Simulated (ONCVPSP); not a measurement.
# Probing ONCVPSP with odd inputs (Ca, ONCV)

A potential is built and tested first. Its input is then changed in one place at a time, on purpose and often against sense, to learn how the program reacts.

Method: ONCVPSP 4.0.1, PBE, scalar-relativistic.

12 further runs of the same task are left out: 9 that didn't finish, 3 set aside as unsound or not needed.

**1. The design**

Typed settings, in words:

| Property | Result |
| --- | --- |
| element | calcium (Ca, Z = 20) |
| type | optimised norm-conserving Vanderbilt (ONCV) |
| frozen core | [Ne] |
| valence charge | 10 |
| reference configuration | 3s2 3p6 4s1 (charge +1) |
| partial waves | 3s+4s: rc 1.70 bohr, ncon 3, nbas 7, qcut 5.4 1/bohr, 3 projectors, debl 0.7 Ha; 3p: rc 1.20 bohr, ncon 5, nbas 8, qcut 6.6 1/bohr, 2 projectors, debl 2.8 Ha; d scattering state at 0.39 Ha: rc 1.45 bohr, ncon 4, nbas 8, qcut 7.5 1/bohr, 2 projectors, debl 0.4 Ha |
| local potential | polynomial inside 1.20 bohr (lpopt 5, dvloc0 3 Ha) |
| core correction | Teter function, fcfact 4.25, rcfact 1.3 |

The outer shells as boxes (Hund's rule for the drawing; the calculation is spin-unpolarised):

```
[Ne] core
3s [↑↓]
3p [↑↓][↑↓][↑↓]
4s [↑ ]
```

An earlier all-electron run gives the scale for the radii.

All-electron outer shells of the reference configuration (PBE, scalar-relativistic, ld1.x):

```
shell  level (eV)  outermost node (bohr)  outermost maximum (bohr)
   3s      -53.99                   0.45                      0.99
   3p      -34.88                   0.42                      1.04
   4s       -8.96                   1.42                      3.13
   3d       -8.34                      –                      1.24
   4p       -5.93                   1.60                      3.83
```

**2. The input that generates**

Ca.dat reads:

```
# ATOM AND REFERENCE CONFIGURATION
# atsym  z   nc   nv     iexc    psfile
  Ca 20.00    3    3        4      upf
#
#   n    l    f
    1    0    2.00
    2    0    2.00
    2    1    6.00
    3    0    2.00
    3    1    6.00
    4    0    1.00
#
# PSEUDOPOTENTIAL AND OPTIMIZATION
# lmax
    2
#
#   l,   rc,      ep,       ncon, nbas, qcut
    0    1.70    0.00    3    7    5.40
    1    1.20    0.00    5    8    6.60
    2    1.45    0.39    4    8    7.50
#
# LOCAL POTENTIAL
# lloc, lpopt,  rc(5),   dvloc0
    4    5    1.20    3.00
#
# VANDERBILT-KLEINMAN-BYLANDER PROJECTORs
# l, nproj, debl
    0    3    0.70
    1    2    2.80
    2    2    0.40
#
# MODEL CORE CHARGE
# icmod, fcfact, rcfact
    3    4.25    1.30
#
# LOG DERIVATIVE ANALYSIS
# epsh1, epsh2, depsh
   -3.00    5.00    0.02
#
# OUTPUT GRID
# rlmax, drl
    6.00    0.01
#
# TEST CONFIGURATIONS
# ncnf
    4
# nvcnf
#   n    l    f
    3
    3    0    2.00
    3    1    6.00
    4    0    2.00
#
    3
    3    0    2.00
    3    1    6.00
    4    0    0.00
#
    3
    3    0    2.00
    3    1    6.00
    4    0    1.50
#
    4
    3    0    2.00
    3    1    6.00
    4    0    0.00
    4    1    1.00
#
```

The run is started by

```console
$ oncvpsp.x < Ca.dat > Ca.out
```

What the program wrote to Ca.out (without the consistency checks and plot data):

```text
ONCVPSP  (Optimized Norm-Conservinng Vanderbilt PSeudopotential)
scalar-relativistic version 4.0.1

#   n    l    f        energy (Ha)
    1    0    2.00    -1.4539686E+02
    2    0    2.00    -1.5485315E+01
    2    1    6.00    -1.2558989E+01
    3    0    2.00    -1.9842118E+00
    3    1    6.00    -1.2818804E+00
    4    0    1.00    -3.2947790E-01

Reference configufation results
  iterations    26
  all-electron total energy (Ha)   -6.80093280D+02

Begin loop to  construct optimized pseudo wave functions
and semi-local pseudopoentials for all angular momenta

   Wellstate for l =  0  n =  5
     eigenvalue =   0.3705
     asymptotic potential =   0.8705
     half-point radius =  5.1440

Calculating optimized projector #   1

 for l=   0

    Fraction of norm inside rc  0.893377
    Optimizing pswf for qcut=   5.39 a_B^-1,  ecut=  14.54 Ha
    Residual kinetic energy error=  7.83D-05 Ha

    Energy error per electron        Cutoff
         Ha          eV             Ha
         0.01000     0.27211        4.09
         0.00100     0.02721       10.61
         0.00010     0.00272       14.32
         0.00001     0.00027       51.98

Calculating optimized projector #   2

 for l=   0

    Fraction of norm inside rc  0.047134
    Optimizing pswf for qcut=   5.39 a_B^-1,  ecut=  14.54 Ha
    Residual kinetic energy error=  5.37D-05 Ha

    Energy error per electron        Cutoff
         Ha          eV             Ha
         0.01000     0.27211        3.25
         0.00100     0.02721        9.02
         0.00010     0.00272       13.51
         0.00001     0.00027       28.12

Calculating optimized projector #   3

 for l=   0

    Fraction of norm inside rc  0.053747
    Optimizing pswf for qcut=   5.39 a_B^-1,  ecut=  14.54 Ha
    Residual kinetic energy error=  1.13D-04 Ha

    Energy error per electron        Cutoff
         Ha          eV             Ha
         0.01000     0.27211        3.79
         0.00100     0.02721       10.67
         0.00010     0.00272       14.72
         0.00001     0.00027       33.86

   Wellstate for l =  1  n =  5
     eigenvalue =   1.5181
     asymptotic potential =   2.0181
     half-point radius =  3.2964

Calculating optimized projector #   1

 for l=   1

    Fraction of norm inside rc  0.501853
    Optimizing pswf for qcut=   6.59 a_B^-1,  ecut=  21.73 Ha
    Residual kinetic energy error=  1.87D-03 Ha

    Energy error per electron        Cutoff
         Ha          eV             Ha
         0.01000     0.27211       10.38
         0.00100     0.02721       27.86
         0.00010     0.00272      109.95
         0.00001     0.00027      133.71

Calculating optimized projector #   2

 for l=   1

    Fraction of norm inside rc  0.058547
    Optimizing pswf for qcut=   6.59 a_B^-1,  ecut=  21.73 Ha
    Residual kinetic energy error=  6.04D-04 Ha

    Energy error per electron        Cutoff
         Ha          eV             Ha
         0.01000     0.27211       10.02
         0.00100     0.02721       14.57
         0.00010     0.00272       89.76
         0.00001     0.00027      172.04

WARNING wellstate: moderately localized bound state found for n= 3 l=  2
WARNING scattering state with energy  0.05000000
WARNING will be used for the first projector

   Wellstate for l =  2  n =  4
     eigenvalue =   0.0500
     asymptotic potential =   0.5500
     half-point radius =  7.3971

   Wellstate for l =  2  n =  4
     eigenvalue =   0.4500
     asymptotic potential =   0.9500
     half-point radius =  3.8117

Calculating optimized projector #   1

 for l=   2

    Fraction of norm inside rc  0.110959
    Optimizing pswf for qcut=   7.49 a_B^-1,  ecut=  28.04 Ha
    Residual kinetic energy error=  4.81D-04 Ha

    Energy error per electron        Cutoff
         Ha          eV             Ha
         0.01000     0.27211       19.43
         0.00100     0.02721       25.92
         0.00010     0.00272       69.43
         0.00001     0.00027      112.68

Calculating optimized projector #   2

 for l=   2

    Fraction of norm inside rc  0.166816
    Optimizing pswf for qcut=   7.49 a_B^-1,  ecut=  28.04 Ha
    Residual kinetic energy error=  1.08D-03 Ha

    Energy error per electron        Cutoff
         Ha          eV             Ha
         0.01000     0.27211       22.11
         0.00100     0.02721       28.44
         0.00010     0.00272       53.50
         0.00001     0.00027      137.91

Construct Vanderbilt / Kleinmman-Bylander projectors

B matrix Hermiticity error, ll=   0
   1   2    9.2625E-05
   1   3   -1.4026E-04
   2   3    1.4492E-05

  Orthonormal projector coefficients  2.4374E+01  4.0448E+00  8.6305E-01

B matrix Hermiticity error, ll=   1
   1   2   -2.0672E-04

  Orthonormal projector coefficients  4.0670E+00 -1.8581E+00

B matrix Hermiticity error, ll=   2
   1   2   -1.2860E-05

  Orthonormal projector coefficients -1.2692E+01 -3.5981E+00

Model core correction analysis
  based on d2Exc/dn_idn_j

d2excae - all-electron derivatives

   -4.053409D-02   -3.662998D-02   -3.393768D-03
   -3.663043D-02   -3.459635D-02   -4.403232D-03
   -3.390419D-03   -4.396888D-03   -4.494797D-02

d2excps - pseudofunction derivatives with no core correction

   -4.617227D-02   -3.760918D-02   -4.149938D-03
   -3.760944D-02   -3.645034D-02   -4.478713D-03
   -4.147605D-03   -4.472396D-03   -4.502812D-02

rms 2nd derivative error    2.063076E-03

rmatch, rhocmatch    0.6219    9.4187

Teter function model core charge with specified parameters

d2excps - pseudofunction derivatives with core correction

   -3.811482D-02   -3.530388D-02   -3.288870D-03
   -3.530370D-02   -3.561403D-02   -4.217035D-03
   -3.285479D-03   -4.210695D-03   -4.493822D-02

rms 2nd derivative error    1.080059E-03

Pseudoatom total energy  -36.747346

Diagnostic tests using Vanderbilt-Kleinman-Bylander pseudopotentials
  1 or more projectors used as specified by nproj input data

   l    rcore       rmatch      e in        delta e   norm test  slope test

   0   1.7091577   1.7610514  -1.9842118   0.0000379   1.0001135   1.0001330
   0   1.7091577   1.7610514  -0.3294779   0.0000027   1.0000333   1.0000262
   0   1.7091577   1.7610514   0.3705221   0.0000600   1.0001604   1.0001604

   1   1.2008846   1.2373460  -1.2818804  -0.0000123   1.0000789   1.0001161
   1   1.2008846   1.2373460   1.5181196  -0.0000071   1.0002970   1.0002970

   2   1.4542419   1.4983958   0.0500000   0.0000030   1.0001053   1.0001053
   2   1.4542419   1.4983958   0.4500000   0.0000012   1.0001312   1.0001312

 Testing for bound ghosts
   n   l    E NL Schr. Eq   E Basis Diag.   E Cutoff

   1   0       -1.984174       -1.984204     90.18
   2   0       -0.329475       -0.245906     90.18

   2   1       -1.281893       -1.276810    209.13

   3   2       -0.306402       -0.280071    163.06

 Testing for highly-localized positive-energy ghosts
       l    <radius>/rc     E Basis Diag.   E Cutoff

Test configuration 0

   n   l     f        eae           eps        diff
   1   0  2.0000 -145.39686498
   2   0  2.0000  -15.48531520
   2   1  6.0000  -12.55898915
   3   0  2.0000   -1.98421177   -1.98417392    3.79D-05
   3   1  6.0000   -1.28188040   -1.28189271   -1.23D-05
   4   0  1.0000   -0.32947790   -0.32947515    2.75D-06

    Total energies and differences
      AE_ref= -6.80093280D+02  AE_tst= -6.80093280D+02  dif=  0.00D+00
      PS_ref= -3.67473459D+01  PS_tst= -3.67473459D+01  dif=  1.42D-14
      PSP excitation error= -1.42D-14

Test configuration 1

   n   l     f        eae           eps        diff
   1   0  2.0000 -145.13811875
   2   0  2.0000  -15.22784431
   2   1  6.0000  -12.30141192
   3   0  2.0000   -1.73059058   -1.73012814    4.62D-04
   3   1  6.0000   -1.02927816   -1.02924542    3.27D-05
   4   0  2.0000   -0.13841232   -0.13839945    1.29D-05

    Total energies and differences
      AE_ref= -6.80093280D+02  AE_tst= -6.80325146D+02  dif= -2.32D-01
      PS_ref= -3.67473459D+01  PS_tst= -3.69792085D+01  dif= -2.32D-01
      PSP excitation error= -2.75D-06

Test configuration 2

   n   l     f        eae           eps        diff
   1   0  2.0000 -145.70978685
   2   0  2.0000  -15.79588576
   2   1  6.0000  -12.86974301
   3   0  2.0000   -2.28713139   -2.28800531   -8.74D-04
   3   1  6.0000   -1.58241450   -1.58261969   -2.05D-04

    Total energies and differences
      AE_ref= -6.80093280D+02  AE_tst= -6.79658898D+02  dif=  4.34D-01
      PS_ref= -3.67473459D+01  PS_tst= -3.63129135D+01  dif=  4.34D-01
      PSP excitation error= -4.99D-05

Test configuration 3

   n   l     f        eae           eps        diff
   1   0  2.0000 -145.26014070
   2   0  2.0000  -15.34936908
   2   1  6.0000  -12.42297836
   3   0  2.0000   -1.85062663   -1.85032448    3.02D-04
   3   1  6.0000   -1.14892667   -1.14890530    2.14D-05
   4   0  1.5000   -0.23084974   -0.23083581    1.39D-05

    Total energies and differences
      AE_ref= -6.80093280D+02  AE_tst= -6.80233136D+02  dif= -1.40D-01
      PS_ref= -3.67473459D+01  PS_tst= -3.68872025D+01  dif= -1.40D-01
      PSP excitation error=  6.25D-07

Test configuration 4

   n   l     f        eae           eps        diff
   1   0  2.0000 -145.44395968
   2   0  2.0000  -15.53257279
   2   1  6.0000  -12.60612396
   3   0  2.0000   -2.03025857   -2.03089120   -6.33D-04
   3   1  6.0000   -1.32701480   -1.32728978   -2.75D-04
   4   1  1.0000   -0.24007638   -0.24009448   -1.81D-05

    Total energies and differences
      AE_ref= -6.80093280D+02  AE_tst= -6.79981266D+02  dif=  1.12D-01
      PS_ref= -3.67473459D+01  PS_tst= -3.66353179D+01  dif=  1.12D-01
      PSP excitation error= -1.31D-05
```

Run time: 5.2 s. Hardware: 1 thread, shared host.

The projector energies used in the d channel were 0.050, 0.450 Ha; the program set a typed value aside.

Partial waves on a coarse radial grid (AE all-electron, PS pseudo):

| r (bohr) | 3p AE | 3p PS |
| --- | --- | --- |
| 0.085 | -0.2683 | 0.0153 |
| 0.170 | -0.4666 | 0.0615 |
| 0.255 | -0.4260 | 0.1374 |
| 0.340 | -0.2343 | 0.2367 |
| 0.425 | 0.0164 | 0.3495 |
| 0.510 | 0.2667 | 0.4673 |
| 0.595 | 0.4858 | 0.5859 |
| 0.680 | 0.6620 | 0.7008 |
| 0.765 | 0.7930 | 0.8033 |
| 0.850 | 0.8815 | 0.8828 |
| 0.935 | 0.9328 | 0.9327 |
| 1.020 | 0.9534 | 0.9534 |
| 1.105 | 0.9499 | 0.9498 |
| 1.190 | 0.9282 | 0.9281 |
| 1.275 | 0.8933 | 0.8932 |
| 1.360 | 0.8494 | 0.8494 |
| 1.445 | 0.7999 | 0.7998 |
| 1.530 | 0.7472 | 0.7472 |
| 1.615 | 0.6934 | 0.6934 |
| 1.700 | 0.6400 | 0.6399 |
| 1.785 | 0.5879 | 0.5878 |
| 1.870 | 0.5379 | 0.5379 |
| 1.955 | 0.4906 | 0.4905 |
| 2.040 | 0.4461 | 0.4460 |
| 2.125 | 0.4046 | 0.4046 |
| 2.210 | 0.3662 | 0.3662 |

Densities times 4π (e/bohr³); a dash where the program caps the true core:

| r (bohr) | pseudo valence | true core | model core |
| --- | --- | --- | --- |
| 0.085 | 4.464 | – | 38.65 |
| 0.255 | 5.845 | – | 29.14 |
| 0.425 | 7.832 | – | 16.29 |
| 0.595 | 9.12 | 12.65 | 6.5 |
| 0.765 | 9.324 | 1.958 | 1.708 |
| 0.935 | 8.028 | 0.2967 | 0.2443 |
| 1.105 | 5.87 | 0.04483 | 0.009606 |
| 1.275 | 3.87 | 0.0068 | 0.0004962 |
| 1.445 | 2.391 | 0.001036 | 0.0004495 |
| 1.615 | 1.42 | 0.0001605 | 5.838e-07 |
| 1.785 | 0.83 | 2.498e-05 | 3.767e-05 |
| 1.955 | 0.4898 | 3.968e-06 | 3.596e-06 |
| 2.125 | 0.2971 | 6.597e-07 | 3.061e-06 |

**3. The configuration tests of the same run**

Excitation and ionisation energies from 3s2 3p6 4s1, with the error of the potential.

| valence configuration | charge | ΔE all-electron (eV) | error AE − PS (meV) |
| --- | --- | --- | --- |
| 3s2 3p6 4s2 | 0 | -6.309 | -0.1 |
| 3s2 3p6 4s0 | +2 | 11.820 | -1.4 |
| 3s2 3p6 4s1.5 | +0.5 | -3.806 | 0.0 |
| 3s2 3p6 4s0 4p1 | +1 | 3.048 | -0.4 |

**4. Does it scatter like the atom?**

Taken from the files of the generation run. The phase is arctan(r·R′/R) of the radial function R, unwrapped, with energies in Ha. A pole is an energy at which the radial function vanishes at the test radius. The pseudo phase is shifted by a multiple of π to meet the all-electron one at the reference energy. Levels narrower than the energy grid can be missing from the poles. The last column is the largest difference on the grid between −0.5 and +0.5 Ha.

| channel | radius (bohr) | reference (Ha) | poles AE | poles PS | window around the reference with phases within 0.05 rad (Ha) | largest difference near zero (rad) |
| --- | --- | --- | --- | --- | --- | --- |
| s | 1.73 | -0.33 | -1.40 | -1.40 | the whole range | 0.000 |
| p | 1.22 | -1.28 | 2.14 | 2.14 | the whole range | 0.000 |
| d | 1.47 | 0.05 | 1.28 | 1.28 | the whole range | 0.000 |

Phases (rad) along the scan:

| E (Ha) | p AE | p PS | s AE | s PS |
| --- | --- | --- | --- | --- |
| -2.98 | 0.320 | 0.320 | 0.750 | 0.750 |
| -2.54 | -0.050 | -0.051 | -0.163 | -0.163 |
| -2.10 | -0.453 | -0.453 | -1.160 | -1.160 |
| -1.66 | -0.783 | -0.783 | -1.478 | -1.478 |
| -1.22 | -1.013 | -1.013 | -1.621 | -1.621 |
| -0.78 | -1.169 | -1.169 | -1.719 | -1.719 |
| -0.34 | -1.278 | -1.279 | -1.809 | -1.809 |
| 0.10 | -1.359 | -1.359 | -1.915 | -1.915 |
| 0.54 | -1.421 | -1.421 | -2.071 | -2.071 |
| 0.98 | -1.471 | -1.471 | -2.353 | -2.353 |
| 1.42 | -1.513 | -1.513 | -2.922 | -2.922 |
| 1.86 | -1.549 | -1.549 | -3.667 | -3.666 |
| 2.30 | -1.582 | -1.582 | -4.106 | -4.106 |
| 2.74 | -1.613 | -1.613 | -4.320 | -4.320 |
| 3.18 | -1.643 | -1.643 | -4.439 | -4.438 |
| 3.62 | -1.673 | -1.674 | -4.514 | -4.513 |
| 4.06 | -1.705 | -1.706 | -4.566 | -4.566 |
| 4.50 | -1.739 | -1.740 | -4.606 | -4.606 |
| 4.94 | -1.778 | -1.780 | -4.638 | -4.637 |

**5. Convergence and ghost test**

Read off the output, the cutoffs (Ha) at which the residual kinetic energy of the hardest occupied pseudo-wave falls to 1 and 0.1 mHa per electron: 28 Ha and 110 Ha.

The program's own ghost test: no bound ghost flagged; no localised positive-energy state flagged.

Cutoff (Ha) at which the first wave of each channel reaches a given error (Ha per electron):

| error | s | p | d |
| --- | --- | --- | --- |
| 1.0e-02 | 4.1 | 10.4 | 19.4 |
| 3.2e-03 | 8.3 | 13.6 | 22.7 |
| 1.0e-03 | 10.6 | 27.9 | 25.9 |
| 3.2e-04 | 12.4 | 84.0 | 31.2 |
| 1.0e-04 | 14.3 | 110.0 | 69.4 |
| 3.2e-05 | 32.1 | 123.7 | 103.5 |
| 1.0e-05 | 52.0 | 133.7 | 112.7 |

**6. Changed on purpose: nbas of l = 2 set to 3**

Ca.dat: that of step 2 with these lines changed.

```diff
@@ -19,3 +19,3 @@
     1    1.20    0.00    5    8    6.60
-    2    1.45    0.39    4    8    7.50
+    2    1.45    0.39    4    3    7.50
 #
```

The run is started by

```console
$ oncvpsp.x < Ca.dat > Ca.out
```

What the program wrote to Ca.out (without the consistency checks and plot data):

```text
ONCVPSP  (Optimized Norm-Conservinng Vanderbilt PSeudopotential)
scalar-relativistic version 4.0.1 03/01/2019

While it is not required under the terms of the GNU GPL, it is
suggested that you cite D. R. Hamann, Phys. Rev. B 88, 085117 (2013)
in any publication utilizing these pseudopotentials.

test_data: must have ncon+3 <= nbas <= ncon+5, l=   2
 for nproj=2
ERROR: test_data found   1 ERROR; stopping
```

Run time: 0.01 s. Hardware: 1 thread, shared host.

The program refuses the input: "test_data: must have ncon+3 <= nbas <= ncon+5, l= 2". The reason: the input breaks a rule of the program on the basis size: nbas must lie between ncon + 3 and ncon + 5.

**7. Odd change: nproj of l = 0 set to 6**

Ca.dat: that of step 2 with these lines changed.

```diff
@@ -27,3 +27,3 @@
 # l, nproj, debl
-    0    3    0.70
+    0    6    0.70
     1    2    2.80
```

The run is started by

```console
$ oncvpsp.x < Ca.dat > Ca.out
```

Output in Ca.out (without the consistency checks and plot data):

```text
ONCVPSP  (Optimized Norm-Conservinng Vanderbilt PSeudopotential)
scalar-relativistic version 4.0.1 03/01/2019

While it is not required under the terms of the GNU GPL, it is
suggested that you cite D. R. Hamann, Phys. Rev. B 88, 085117 (2013)
in any publication utilizing these pseudopotentials.

test_data: must have nproj in [1,5] (0 OK lloc=4 or   0)
ERROR: test_data found   1 ERROR; stopping
```

Run time: 0.01 s. Hardware: 1 thread, shared host.

The program refuses the input: "test_data: must have nproj in [1,5] (0 OK lloc=4 or 0)".

**8. Results**

The unchanged input:

| quantity | value |
| --- | --- |
| cutoffs for 1 and 0.1 mHa per electron, occupied waves | 28 Ha and 110 Ha |
| bound ghosts | none found |
| GHOST(+) flags | none at low energy |
| largest test error (AE − PS) | -1.4 meV, for 3s2 3p6 4s0 |
| largest phase difference near zero energy, channels read | 0.000 rad |
| rms error of d²Exc/dn², without and with the model core | 2.06 and 1.08 mHa |
| projector energies reset by the program | d: 0.050, 0.450 Ha |

| odd change | end |
| --- | --- |
| nbas of l = 2 set to 3 | refused |
| nproj of l = 0 set to 6 | refused |

The unchanged input by itself. By total energies transferability is very good: the largest error is 1.4 meV on 11.8 eV, for 3s2 3p6 4s0. By its cutoff, 28 Ha for the looser tolerance, it is of middling hardness. The tighter tolerance needs 110 Ha, and converged work needs a cutoff nearer that. At the looser tolerance the 3p wave is the slowest; 3s needs 11 Ha. The program's ghost test flags no bound state. Near zero energy the phases of the channels with partial waves agree within 0.001 rad.

